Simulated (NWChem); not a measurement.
# C$_{3}$H$_{5}$N$_{2}$ cation; SMILES c1c[nH+]c[nH]1

Results from NWChem. All runs use the structure optimised with PBE0/def2-SVP. Level SCAN/def2-SVP: energy and gradient on several grids; changes count from the extra-fine grid, which is no exact limit either.

```tsv
grid	size of the energy change (μHa)	largest change of a gradient component (μHa/bohr)	time, medium = 1 (rough)
xcoarse	20000	6000	about 1
coarse	2000	2000	about 1
medium	3000	2000	about 1
fine	1000	800	about 1
xfine	< 10	< 30	2
```
